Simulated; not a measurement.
# GaBSb2 (ordered alloy on zincblende lattice): optics inputs, tried as typed

Aim: run 1 optics input for GaBSb2 (ordered alloy on zincblende lattice) as typed, and read from each log whether it ends well.

Computed with an electronic-structure code (plane waves, PAW; settings as the input shows, unless a step's input says otherwise).

2 further runs of the same task are left out: 2 that didn't finish. Runs told in other sessions of the task aren't counted.

### 1 The starting structure

Symmetry: R3m, No. 160, trigonal system. Conventional cell: a = 4.021 Å, b = 4.021 Å, c = 19.983 Å, α = 90.00°, β = 90.00°, γ = 120.00°. B (site symmetry 3m) is surrounded by 4 Sb at 2.28 to 2.42 Å. Around Ga (site symmetry 3m) lie 4 Sb at 2.55 to 2.63 Å. Around Sb (site symmetry 3m) lie 3 B at 2.42 Å and 1 Ga at 2.63 Å. Around Sb (site symmetry 3m) lie 1 B at 2.28 Å and 3 Ga at 2.55 Å.

Coordinates:

```xyz
4
Lattice="2.0105 1.1608 6.6608 -2.0105 1.1608 6.6608 0.0000 -2.3216 6.6608" Properties=species:S:1:pos:R:3 pbc="T T T"
B     2.0105    1.1608    6.6415
Ga    0.0000    0.0000    9.9697
Sb    0.0000    0.0000    7.3407
Sb    0.0000    0.0000   17.6784
```

Cell and atoms come from an earlier r2SCAN relaxation. No run includes spin-orbit coupling, which matters for Sb.

For scale, an earlier run with the standard settings (PBE, 6×6×6, gaussian width 0.1 eV, scissors 0 eV) gave tallest peak of ε₂: 29.0 at 3.90 eV.

### 2 Try 1

input.yaml

```yaml
crystal:
  lattice:
    - [2.0105223731, 1.1607756334, 6.6608454622]
    - [-2.0105223731, 1.1607756334, 6.6608454622]
    - [0.0, -2.3215512665, 6.6608454623]
  atoms:
    - { symbol: B, position: [0.9990298533, -0.0009701467, -0.0009701467] }
    - { symbol: Ga, position: [0.4989202955, 0.4989202955, 0.4989202955] }
    - { symbol: Sb, position: [0.3673575981, 0.3673575981, 0.3673575981] }
    - { symbol: Sb, position: [0.8846922531, 0.8846922531, 0.8846922531] }
kpoints:
  mp_grid: { grid: [4, 4, 4] }
hamiltonian:
  xc: pbe
scf:
  occupations: { method: fermi_dirac, width: 0.02 }
output:
  optics:
    e_range: [0.5, 10]
    de: 0.2
    sigma: 0.15
    scissors: 0
    scheme: gaussian
    drude_damping: 0.1
    bands: { spectra_wanted_up_to: 10 }
    kdotp_interpolation: "off"
  write_density: true
  write_potential: true
  elf: true
  volumetric_format: npy
```

Started as:

```console
> dft run input.yaml --threads 4 --pin off --max-ram 3686MiB --backend cpu --events-out ev --progress --plain --runs-dir out
```

Output:

```text
Warning: RAYON_NUM_THREADS=4 ignored (pool sized by the plan → 4); use --threads N
basis.fft_grid_basis auto: the FFT boxes are laid along the combinations [[1, -1, 0], [0, 1, 0], [0, -1, 1]] of the cell's own vectors, 4.021, 7.054 and 4.021 Å long. The dense box has 27×48×27 points. Along the cell's own vectors, as sized, it would have 48×48×48, 3.16 times as many. Of the 6 symmetry operations that the crystal satisfies within crystal.symmetry.tolerance (time reversal apart; of a slab, those that keep its plane) the dense box along the cell's own vectors carries 6, and the one as laid loses 4 of those. basis.fft_grid_basis: typed keeps the cell's own vectors: state it where this run's energies or levels are differenced outside the engine with another run's, or held beside a run that keeps those vectors. Those combinations have planes normal to reciprocal vector 3, as the cell's own vectors have. Each planar average written beside output.write_density, output.write_potential has a row for each plane of the box: 27. The volumetric files lie along those combinations, not along the cell's own vectors: a cube or XSF file states them, and fields.json those of NumPy files.
Engine: dft, aarch64-unknown-linux-gnu
Pseudopotentials: kind: paw
Pseudopotential: B, paw, valence charge 3, recommended cutoff 420 eV (normal), B.paw
Pseudopotential: Ga, paw, valence charge 13, recommended cutoff 420 eV (normal), Ga.paw
Pseudopotential: Sb, paw, valence charge 15, recommended cutoff 420 eV (normal), Sb.paw
Functional definition: PBE
  parameter kappa = 0.804
  parameter beta = 0.06672455060314922
  exchange = pbe_x(kappa = kappa, mu = beta*pi^2/3)
  correlation = pbe_c(beta = beta)
Crystal: 4 atoms, lattice volume = 93.269 Å³
Basis set: ecut = 420 eV, 1829 PW (Γ), FFT grids on a1−a2, a2, −a2+a3
Bands: 28, of which v1, the nominal top of the filled ones, is band 23 counted from 1 (22 counted from 0)
Symmetry: 6 space group operations
Space group: R3m (ITA 160), of the structure as read, at distance tolerance 4.5e-5 Å
k-points: 13 of 64 (time reversal used)
Non-local potential: B, projectors of the file, l = 0: 2, l = 1: 2, l = 2: 1
Non-local potential: Ga, projectors of the file, l = 0: 2, l = 1: 2, l = 2: 3, l = 3: 1
Non-local potential: Sb, projectors of the file, l = 0: 2, l = 1: 2, l = 2: 2, l = 3: 2
PAW form: soft (Blöchl's): semilocal exchange-correlation on the pseudo side does not see the compensation charge
PAW one-centre angular grid: B, 110 points (default); XC on 64 Gauss nodes
PAW one-centre angular grid: Ga, 590 points (default); XC on 64 Gauss nodes
PAW one-centre angular grid: Sb, 590 points (default); XC on 64 Gauss nodes
Initial density: superposition of atomic densities (neutral atoms: chi_scale 0, normalization atom), corrected by the library's trained network
Initial wavefunctions: pseudopotential atomic-orbital guess
Functional: x = pbe(κ = 0.804, μ = 0.2195149727645171), c = pbe(β = 0.06672455060314922)
SCF iter   1: F=—  HF=-16906.579677 eV  |F-HF|=—  |Δ(HF+E_count)|=         —  Δρ=2.00e-3  dr2=8.13e-3  ethr=1.77e-3  ⟨swp⟩=6.5  Hψ=1654  notcnv=0
preconditioner: auto → LDOS  [insulator: Δε(μ)=0.139 eV  Ē_g=12.008 eV  σ=0.020 eV  W_gap=0.57  n_scr=28 (ndim 8)  ℏωp=19.6 eV  f_vac=0.033  D(μ)=0.96/eV (n_scr^D=2)  ε∞_Penn≈3.7  β→1.0]
SCF iter   2: F=—  HF=-16906.577430 eV  |F-HF|=—  |Δ(HF+E_count)|=   2.25e-3  Δρ=1.71e-3  dr2=4.76e-3  ethr=1.77e-5  ⟨swp⟩=3.0  Hψ=871  notcnv=0  defer=7
SCF iter   3: F=—  HF=-16906.576080 eV  |F-HF|=—  |Δ(HF+E_count)|=   1.35e-3  Δρ=4.94e-4  dr2=6.70e-4  ethr=1.04e-5  ⟨swp⟩=3.0  Hψ=734  notcnv=0  defer=7
SCF iter   4: F=—  HF=-16906.575964 eV  |F-HF|=—  |Δ(HF+E_count)|=   1.16e-4  Δρ=1.57e-4  dr2=6.35e-5  ethr=1.46e-6  ⟨swp⟩=2.0  Hψ=673  notcnv=0  defer=7
SCF iter   5: F=—  HF=-16906.575960 eV  |F-HF|=—  |Δ(HF+E_count)|=   4.73e-6  Δρ=5.28e-5  dr2=3.20e-6  ethr=1.38e-7  ⟨swp⟩=2.0  Hψ=591  notcnv=0  defer=7
SCF iter   6: F=—  HF=-16906.575968 eV  |F-HF|=—  |Δ(HF+E_count)|=   8.31e-6  Δρ=1.95e-5  dr2=3.98e-7  ethr=6.96e-9  ⟨swp⟩=2.0  Hψ=658  notcnv=0  defer=7
SCF iter   7: F=—  HF=-16906.575969 eV  |F-HF|=—  |Δ(HF+E_count)|=   4.74e-7  Δρ=5.30e-6  dr2=2.87e-8  ethr=8.65e-10  ⟨swp⟩=2.0  Hψ=592  notcnv=0  defer=7
SCF iter   8: F=—  HF=-16906.575969 eV  |F-HF|=—  |Δ(HF+E_count)|=   4.45e-8  Δρ=2.98e-6  dr2=6.30e-9  ethr=6.25e-11  ⟨swp⟩=2.2  Hψ=562  notcnv=0  defer=7
SCF iter   9: F=—  HF=-16906.575969 eV  |F-HF|=—  |Δ(HF+E_count)|=  2.26e-10  Δρ=5.87e-7  dr2=2.97e-10  ethr=1.37e-11  ⟨swp⟩=2.0  Hψ=607  notcnv=0  defer=7
SCF iter  10: F=—  HF=-16906.575969 eV  |F-HF|=—  |Δ(HF+E_count)|=  1.64e-10  Δρ=1.91e-7  dr2=3.41e-11  ethr=1.00e-12  ⟨swp⟩=2.1  Hψ=524  notcnv=0  defer=7
SCF iter  11: F=-16906.575969 eV  HF=-16906.575969 eV  |F-HF|=0.00e0  |Δ(HF+E_count)|=  5.46e-11  Δρ=5.56e-8  dr2=3.85e-12  ethr=1.00e-12  ⟨swp⟩=5.5  Hψ=967  notcnv=0
SCF 1 converged in 11 iterations: F = -16906.575969 eV  dr2 = 3.85e-12
NSCF: frozen V_eff on 13 k-points
SCF converged after 11 iterations
Free energy (F): -16906.575969 eV
Harris-Foulkes:  -16906.575969 eV  (|F-HF|=0.00e0)
Internal energy: -16906.574761 eV  (E = F + TS)
E sigma→0 (E₀):  -16906.575365 eV
Entropy (-TS):   -0.001207 eV (-0.302 meV/atom)
Fermi energy:    9.252720 eV
--- Per-component energies (eV) ---
  E_band       = -406.699655
  E_kinetic    = 575.547695
  E_local      = -5611.499589  (includes V_loc(G=0)·N_el)
  E_nonlocal   = 1163.298183
  E_hartree    = 2580.346641
  E_xc         = -376.866840
  E_vxc        = -287.198166  (∫ρ·V_xc dr)
  E_paw        = -11220.708104  (= ΣΔE_a)
  E_vpaw       = -1407.540990  (= ΣTr[D̂ρ^β])
  E_aug_tail   = -0.000121  (compensation charges beyond the density's cutoff)
  E_ewald      = -4016.692627
  E_smearing   = -0.001207  (= −TS)
  E_closure    = -0.000000  (closes the sum)
  Σ components = -16906.575969   (vs F -16906.575969, Δ=0.00e0)
--- Band table (eV; the first three rows and the last of 13) ---
  k-point 0: bands = ["-20.3624", "-20.3414", "-20.3414", "-20.3312", "-20.3312", "-19.9232", "-19.9200", "-19.9200", "-19.8906", "-19.8906", "-6.1416", "-6.1247", "-6.1247", "-6.0678", "-6.0678", "-3.5332", "-1.4504", "1.7197", "7.2803", "7.2803", "8.6757", "9.0785", "9.3308", "9.3308", "10.4731", "11.4155", "11.4155", "11.6741"]
  k-point 1: bands = ["-20.3594", "-20.3428", "-20.3403", "-20.3315", "-20.3267", "-19.9227", "-19.9186", "-19.9169", "-19.8916", "-19.8880", "-6.1642", "-6.1179", "-6.1150", "-6.0747", "-6.0667", "-2.8469", "-0.9593", "2.0051", "4.6701", "5.5836", "6.5520", "7.3896", "7.9523", "10.3124", "11.3154", "11.5873", "12.9333", "13.1868"]
  k-point 2: bands = ["-20.3571", "-20.3441", "-20.3401", "-20.3313", "-20.3214", "-19.9244", "-19.9154", "-19.9144", "-19.8923", "-19.8847", "-6.1883", "-6.1092", "-6.1083", "-6.0803", "-6.0624", "-1.3026", "-0.9793", "2.1800", "2.5495", "5.0983", "5.2636", "6.0356", "7.1683", "10.0268", "11.1360", "12.6344", "12.9259", "13.9454"]
  k-point 12: bands = ["-20.3624", "-20.3413", "-20.3413", "-20.3312", "-20.3312", "-19.9232", "-19.9200", "-19.9200", "-19.8906", "-19.8906", "-6.1418", "-6.1247", "-6.1247", "-6.0677", "-6.0677", "-3.0291", "-2.5159", "4.1461", "4.9102", "7.4300", "7.4300", "8.8162", "8.8162", "9.2922", "11.1839", "12.0821", "12.0821", "13.0954"]
```

Wall time 4.4 s (4 threads of Arm Neoverse V2, shared host); peak memory 0.43 GiB.

From the head of optics.tsv:

```
# drude_damping_ev = 1e-1
# drude_plasma_energy_squared_ev2(xx yy zz xy xz yz) = 0.000904 0.000904 0.115206 -0.000000 -0.000000 0.000000
# drude_plasma_energy_ev(xx yy zz) = 0.030063 0.030063 0.339420
# f_sum_n_eff(xx yy zz) = 23.652581 23.652581 21.005978 of n_electrons = 46.000000
# n_bands = 48
# n_bands_set_by = photon_energy
# valid_up_to_ev = 16.826955
```

The dielectric function from optics.tsv (yy equals xx), one row in 2 (narrow peaks fall between the rows):

```
E (eV)  ε₂ xx  ε₂ zz   ε₁ xx   ε₁ zz
  0.60   1.87   0.05    9.08   21.21
  1.00   0.15   0.01   29.13   24.64
  1.40  30.18   1.60   45.54   33.39
  1.80  30.58  60.69   26.82   54.15
  2.20  35.70  13.12   28.44  -14.49
  2.60  19.44  10.03   10.31   19.91
  3.00  13.94  18.61   16.37    3.33
  3.40  46.66  19.47    9.50   27.15
  3.80  41.66  23.17    4.87   10.67
  4.20  23.73  29.31  -23.30   -5.18
  4.60  13.24  11.54  -19.40   -8.40
  5.00   8.78   6.72  -11.76   -3.08
  5.40   3.81   6.48  -11.41   -8.65
  5.80   5.22  11.32  -10.77   -9.68
  6.20   1.62   5.35   -7.48   -9.52
  6.60   2.13   2.05   -4.27   -5.11
  7.00   2.74   2.41   -4.17   -4.69
  7.40   1.90   1.75   -4.17   -3.77
  7.80   1.69   2.33   -2.54   -2.36
  8.20   2.35   2.18   -2.10   -1.81
  8.60   3.16   2.47   -2.73   -3.08
  9.00   2.47   2.65   -2.88   -2.26
  9.40   1.18   0.93   -3.40   -2.96
  9.80   1.18   0.94   -2.45   -2.04
```

Tallest peaks of ε₂ (mean of the periodic axes): 40.6 at 1.80 eV, 37.6 at 3.40 eV, 42.1 at 4.00 eV.

### 3 Summary

| try | settings | ended | result | time |
| --- | --- | --- | --- | --- |
| 1 | PBE, 4×4×4, gaussian width 0.15 eV, scissors 0 eV | converged | tallest peak of ε₂: 42.1 at 4.00 eV | 4.4 s |

In words: 1 converged. These numbers test the settings; they aren't properties of the solid.
